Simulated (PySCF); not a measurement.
# C2H7BO2Si: core binding energies at several levels of theory, part 4 of 4

PySCF 2.14.0. Atoms count from 0.

## 10. X-ray photoelectron lines: SCAN, non-relativistic

What the job is given:

```
{"job": {"kind": "xps", "x2c": false}, "charge": 0, "multiplicity": 1}
O      2.357448     0.820830    -0.082986
B      1.087764     0.374441    -0.108717
C      0.631963    -1.149685    -0.154463
O     -0.730091    -1.249954    -0.517843
C     -1.544045    -0.322702     0.179315
Si    -0.670135     1.378154    -0.022202
H      3.020075     0.119481    -0.117947
H      1.208114    -1.766679    -0.866390
H      0.810424    -1.599384     0.853230
H     -2.553101    -0.386456    -0.252865
H     -1.629127    -0.591601     1.254298
H     -0.892263     2.319426     1.119869
H     -1.085912     2.047215    -1.294933
```

Method: delta-SCF UKS SCAN, pcX-2 on the ionised atom, pcseg-1 elsewhere, non-relativistic.

Standard output:

```text
ground state, core basis on atom 0 (O), 154 functions
  cycle   1  E = -544.96389990  |g| = 8.49e-01
  cycle   2  E = -544.57795651  |g| = 1.63e+00
  cycle   3  E = -545.09262331  |g| = 1.71e-01
  cycle   4  E = -545.09819414  |g| = 7.19e-02
  cycle   5  E = -545.09955578  |g| = 1.72e-02
  cycle   6  E = -545.09962459  |g| = 8.62e-03
  cycle   7  E = -545.09963649  |g| = 4.15e-03
  cycle   8  E = -545.09963822  |g| = 7.89e-04
  cycle   9  E = -545.09963756  |g| = 2.40e-04
  E(ground) = -545.14042184 Eh
hole in O 1s of atom 0
  cycle   1  E = -524.47283718  |g| = 2.21e+00
  cycle   2  E = -521.67023527  |g| = 2.82e+00
  cycle   3  E = -524.59278508  |g| = 1.20e+00
  cycle   4  E = -525.20460720  |g| = 4.45e-01
  cycle   5  E = -525.26825376  |g| = 1.88e-01
  cycle   6  E = -525.28073937  |g| = 6.96e-02
  cycle   7  E = -525.28322500  |g| = 1.28e-02
  cycle   8  E = -525.28330374  |g| = 4.89e-03
  cycle   9  E = -525.28331804  |g| = 1.48e-03
  cycle  10  E = -525.28331790  |g| = 6.66e-04
  cycle  11  E = -525.28331822  |g| = 1.56e-04
  E(ion) = -525.32583929 Eh   <S^2> = 0.7617   hole on atom = 1.000   binding energy = 539.182 eV
ground state, core basis on atom 1 (B), 154 functions
  cycle   1  E = -545.06636375  |g| = 9.31e-02
  cycle   2  E = -545.06248316  |g| = 1.67e-01
  cycle   3  E = -545.06778557  |g| = 1.10e-02
  cycle   4  E = -545.06780186  |g| = 6.87e-03
  cycle   5  E = -545.06781265  |g| = 1.21e-03
  cycle   6  E = -545.06781560  |g| = 4.85e-04
  E(ground) = -545.11251548 Eh
hole in B 1s of atom 1
  cycle   1  E = -537.43890572  |g| = 1.17e+00
  cycle   2  E = -535.27182241  |g| = 2.16e+00
  cycle   3  E = -537.56486606  |g| = 7.86e-01
  cycle   4  E = -537.79235849  |g| = 3.70e-01
  cycle   5  E = -537.83864633  |g| = 1.99e-01
  cycle   6  E = -537.85151129  |g| = 7.92e-02
  cycle   7  E = -537.85445342  |g| = 1.52e-02
  cycle   8  E = -537.85454186  |g| = 7.77e-03
  cycle   9  E = -537.85457509  |g| = 2.92e-03
  cycle  10  E = -537.85458210  |g| = 1.09e-03
  cycle  11  E = -537.85458269  |g| = 6.90e-04
  cycle  12  E = -537.85458376  |g| = 2.75e-04
  E(ion) = -537.89907319 Eh   <S^2> = 0.7813   hole on atom = 1.000   binding energy = 196.288 eV
ground state, core basis on atom 2 (C), 154 functions
  cycle   1  E = -545.07367319  |g| = 3.92e-02
  cycle   2  E = -545.07367015  |g| = 1.36e-02
  cycle   3  E = -545.07364514  |g| = 1.76e-02
  cycle   4  E = -545.07371368  |g| = 2.83e-03
  cycle   5  E = -545.07371661  |g| = 7.36e-04
  cycle   6  E = -545.07371727  |g| = 9.35e-05
  E(ground) = -545.11756091 Eh
hole in C 1s of atom 2
  cycle   1  E = -533.80177320  |g| = 1.51e+00
  cycle   2  E = -532.55474236  |g| = 2.16e+00
  cycle   3  E = -534.28528149  |g| = 4.34e-01
  cycle   4  E = -534.32389290  |g| = 3.26e-01
  cycle   5  E = -534.36258551  |g| = 9.61e-02
  cycle   6  E = -534.36583939  |g| = 2.96e-02
  cycle   7  E = -534.36626700  |g| = 8.71e-03
  cycle   8  E = -534.36631538  |g| = 3.15e-03
  cycle   9  E = -534.36632353  |g| = 2.23e-03
  cycle  10  E = -534.36632634  |g| = 1.50e-03
  cycle  11  E = -534.36632835  |g| = 3.42e-04
  E(ion) = -534.40853403 Eh   <S^2> = 0.7730   hole on atom = 1.000   binding energy = 291.407 eV
ground state, core basis on atom 3 (O), 154 functions
  cycle   1  E = -545.09975773  |g| = 5.47e-02
  cycle   2  E = -545.09952225  |g| = 4.19e-02
  cycle   3  E = -545.09966127  |g| = 3.41e-02
  cycle   4  E = -545.09987685  |g| = 4.38e-03
  cycle   5  E = -545.09988158  |g| = 7.48e-04
  cycle   6  E = -545.09988106  |g| = 2.27e-04
  E(ground) = -545.14207601 Eh
hole in O 1s of atom 3
  cycle   1  E = -524.51215042  |g| = 2.22e+00
  cycle   2  E = -523.70365460  |g| = 2.39e+00
  cycle   3  E = -525.23362245  |g| = 5.26e-01
  cycle   4  E = -525.28328327  |g| = 3.64e-01
  cycle   5  E = -525.33533895  |g| = 1.21e-01
  cycle   6  E = -525.34068477  |g| = 3.03e-02
  cycle   7  E = -525.34113642  |g| = 8.10e-03
  cycle   8  E = -525.34116499  |g| = 2.16e-03
  cycle   9  E = -525.34116832  |g| = 7.91e-04
  cycle  10  E = -525.34116953  |g| = 2.65e-04
  E(ion) = -525.38378371 Eh   <S^2> = 0.7629   hole on atom = 1.000   binding energy = 537.651 eV
ground state, core basis on atom 4 (C), 154 functions
  cycle   1  E = -545.07422141  |g| = 5.77e-02
  cycle   2  E = -545.07325741  |g| = 8.43e-02
  cycle   3  E = -545.07453057  |g| = 1.54e-02
  cycle   4  E = -545.07457737  |g| = 2.46e-03
  cycle   5  E = -545.07457952  |g| = 1.06e-03
  cycle   6  E = -545.07457874  |g| = 1.59e-04
  E(ground) = -545.11795738 Eh
hole in C 1s of atom 4
  cycle   1  E = -533.80288647  |g| = 1.51e+00
  cycle   2  E = -532.23880697  |g| = 2.27e+00
  cycle   3  E = -534.26660298  |g| = 4.90e-01
  cycle   4  E = -534.32465751  |g| = 3.68e-01
  cycle   5  E = -534.37185198  |g| = 1.06e-01
  cycle   6  E = -534.37565638  |g| = 3.29e-02
  cycle   7  E = -534.37617438  |g| = 1.28e-02
  cycle   8  E = -534.37623922  |g| = 7.13e-03
  cycle   9  E = -534.37626342  |g| = 2.28e-03
  cycle  10  E = -534.37626927  |g| = 1.13e-03
  cycle  11  E = -534.37627084  |g| = 4.28e-04
  E(ion) = -534.41791951 Eh   <S^2> = 0.7743   hole on atom = 1.000   binding energy = 291.163 eV
ground state, core basis on atom 5 (Si), 165 functions
  cycle   1  E = -545.10719032  |g| = 2.44e-02
  cycle   2  E = -545.10716831  |g| = 1.68e-02
  cycle   3  E = -545.10721041  |g| = 1.15e-02
  cycle   4  E = -545.10724016  |g| = 2.29e-03
  cycle   5  E = -545.10723948  |g| = 6.56e-04
  cycle   6  E = -545.10724270  |g| = 6.55e-05
  E(ground) = -545.11046160 Eh
hole in Si 1s of atom 5
  cycle   1  E = -476.37507689  |g| = 4.32e+00
  cycle   2  E = -476.28672373  |g| = 2.21e+00
  cycle   3  E = -476.88014724  |g| = 9.92e-01
  cycle   4  E = -477.34569998  |g| = 4.64e-01
  cycle   5  E = -477.41676793  |g| = 1.97e-01
  cycle   6  E = -477.43283549  |g| = 4.03e-02
  cycle   7  E = -477.43341714  |g| = 2.37e-02
  cycle   8  E = -477.43365706  |g| = 6.29e-03
  cycle   9  E = -477.43366867  |g| = 3.54e-03
  cycle  10  E = -477.43367454  |g| = 5.19e-04
  cycle  11  E = -477.43367472  |g| = 2.60e-04
  E(ion) = -477.44322095 Eh   <S^2> = 0.7526   hole on atom = 1.000   binding energy = 1841.319 eV
hole in Si 2p of atom 5
  cycle   1  E = -540.86409374  |g| = 1.23e+00
  cycle   2  E = -540.58001977  |g| = 1.21e+00
  cycle   3  E = -541.08812081  |g| = 4.60e-01
  cycle   4  E = -541.18295416  |g| = 1.59e-01
  cycle   5  E = -541.19049021  |g| = 6.44e-02
  cycle   6  E = -541.19247910  |g| = 1.86e-02
  cycle   7  E = -541.19263598  |g| = 4.68e-03
  cycle   8  E = -541.19264461  |g| = 2.28e-03
  cycle   9  E = -541.19264605  |g| = 6.53e-04
  cycle  10  E = -541.19264650  |g| = 2.55e-04
  E(ion) = -541.20727894 Eh   <S^2> = 0.7527   hole on atom = 1.002   binding energy = 106.211 eV
  2p3/2 = 106.022 eV   2p1/2 = 106.639 eV
```

Run time: 53 s. Hardware: 1 thread of Arm Neoverse V1, shared host; peak memory 0.56 GiB.

The holes in one table. −ε is the ground-state orbital energy:

```csv
hole,stands for,environment,ΔSCF (eV; 2p as the shell's mean),−ε (eV),⟨S²⟩
O1s on O0,O0,"oxygen bonded to B, H",539.18,517.3,0.762
B1s on B1,B1,"boron bonded to C, O, Si, in a 5-membered ring",196.29,180.7,0.781
C1s on C2,C2,sp3 CH2 bonded to B and O,291.41,274.4,0.773
O1s on O3,O3,ether oxygen,537.65,516.3,0.763
C1s on C4,C4,sp3 CH2 bonded to O and Si,291.16,274.4,0.774
Si1s on Si5,Si5,"silicon bonded to C, B, 2 H, in a 5-membered ring",1841.32,1788.5,0.753
Si2p on Si5,Si5,"silicon bonded to C, B, 2 H, in a 5-membered ring",106.23,95.6,0.753
```

With the spin-orbit splitting: Si5 2p3/2 106.02, 2p1/2 106.64 eV. The table gives each 2p level as the mean over the whole 2p shell (two parts 2p3/2, one part 2p1/2), which differs a little from the single hole in the log.

## 11. Outcome

This closing draws on all 4 parts.

```
                                           quantity                    value
                                        point group                       C1
               rotational constants (main isotopes)     3.98, 2.65, 1.69 GHz
                   O1s binding energies, SCAN/pcX-2  O0 539.57, O3 538.03 eV
                   C1s binding energies, SCAN/pcX-2  C2 291.51, C4 291.27 eV
                   B1s binding energies, SCAN/pcX-2             B1 196.33 eV
                  Si1s binding energies, SCAN/pcX-2           Si5 1845.67 eV
                  Si2p binding energies, SCAN/pcX-2            Si5 106.19 eV
                  O1s binding energies, B3LYP/pcX-2  O0 539.38, O3 537.82 eV
                  C1s binding energies, B3LYP/pcX-2  C2 291.55, C4 291.27 eV
                  B1s binding energies, B3LYP/pcX-2             B1 196.60 eV
                 Si1s binding energies, B3LYP/pcX-2           Si5 1844.33 eV
                 Si2p binding energies, B3LYP/pcX-2            Si5 106.19 eV
                   O1s binding energies, PBE0/pcX-2  O0 538.86, O3 537.40 eV
                   C1s binding energies, PBE0/pcX-2  C2 291.03, C4 290.76 eV
                   B1s binding energies, PBE0/pcX-2             B1 196.01 eV
                  Si1s binding energies, PBE0/pcX-2           Si5 1843.50 eV
                  Si2p binding energies, PBE0/pcX-2            Si5 105.86 eV
                    O1s binding energies, PBE/pcX-2  O0 538.57, O3 537.15 eV
                    C1s binding energies, PBE/pcX-2  C2 290.60, C4 290.35 eV
                    B1s binding energies, PBE/pcX-2             B1 195.48 eV
                   Si1s binding energies, PBE/pcX-2           Si5 1842.33 eV
                   Si2p binding energies, PBE/pcX-2            Si5 105.51 eV
                     O1s binding energies, HF/pcX-2  O0 538.92, O3 537.21 eV
                     C1s binding energies, HF/pcX-2  C2 291.39, C4 291.07 eV
                     B1s binding energies, HF/pcX-2             B1 196.46 eV
                    Si1s binding energies, HF/pcX-2           Si5 1846.57 eV
                    Si2p binding energies, HF/pcX-2            Si5 105.69 eV
                   O1s binding energies, SCAN/pcX-1  O0 539.67, O3 538.05 eV
                   C1s binding energies, SCAN/pcX-1  C2 291.51, C4 291.27 eV
                   B1s binding energies, SCAN/pcX-1             B1 196.33 eV
                  Si1s binding energies, SCAN/pcX-1           Si5 1845.71 eV
                  Si2p binding energies, SCAN/pcX-1            Si5 106.32 eV
               O1s binding energies, SCAN/def2-TZVP  O0 540.17, O3 538.69 eV
               C1s binding energies, SCAN/def2-TZVP  C2 291.89, C4 291.67 eV
               B1s binding energies, SCAN/def2-TZVP             B1 196.65 eV
              Si1s binding energies, SCAN/def2-TZVP           Si5 1849.51 eV
              Si2p binding energies, SCAN/def2-TZVP            Si5 106.45 eV
 O1s binding energies, SCAN/pcX-2, non-relativistic  O0 539.18, O3 537.65 eV
 C1s binding energies, SCAN/pcX-2, non-relativistic  C2 291.41, C4 291.16 eV
 B1s binding energies, SCAN/pcX-2, non-relativistic             B1 196.29 eV
Si1s binding energies, SCAN/pcX-2, non-relativistic           Si5 1841.32 eV
Si2p binding energies, SCAN/pcX-2, non-relativistic            Si5 106.23 eV
```

What this shows: Single values in the summary come from the first sound run of each kind (SCAN/pcX-2), which need not be the best level. The start of the PBE0/def2-SVP relaxation was shaken at random by about 0.01 Å, so part of the energy gained, and of the first lengths quoted, undoes that. Relaxing lowered the energy by 0.160 eV in 9 steps; the close pair that moved most is B1–Si5, from 1.975 to 2.026 Å. At B3LYP/pcX-2: C2 (sp3 CH2 bonded to B and O) binds its C1s electron 0.29 eV more tightly than C4 (sp3 CH2 bonded to O and Si). At PBE0/pcX-2: O0 (oxygen bonded to B, H) binds its O1s electron 1.46 eV more tightly than O3 (ether oxygen). At PBE/pcX-2: The O1s levels kept as sound span 1.42 eV, from O3 (ether oxygen) up to O0 (oxygen bonded to B, H). At PBE/pcX-2: C2 (sp3 CH2 bonded to B and O) binds its C1s electron 0.25 eV more tightly than C4 (sp3 CH2 bonded to O and Si). At HF/pcX-2: O0 (oxygen bonded to B, H) binds its O1s electron 1.71 eV more tightly than O3 (ether oxygen). At HF/pcX-2: C2 (sp3 CH2 bonded to B and O) binds its C1s electron 0.32 eV more tightly than C4 (sp3 CH2 bonded to O and Si). At SCAN/def2-TZVP: C2 (sp3 CH2 bonded to B and O) binds its C1s electron 0.22 eV more tightly than C4 (sp3 CH2 bonded to O and Si).
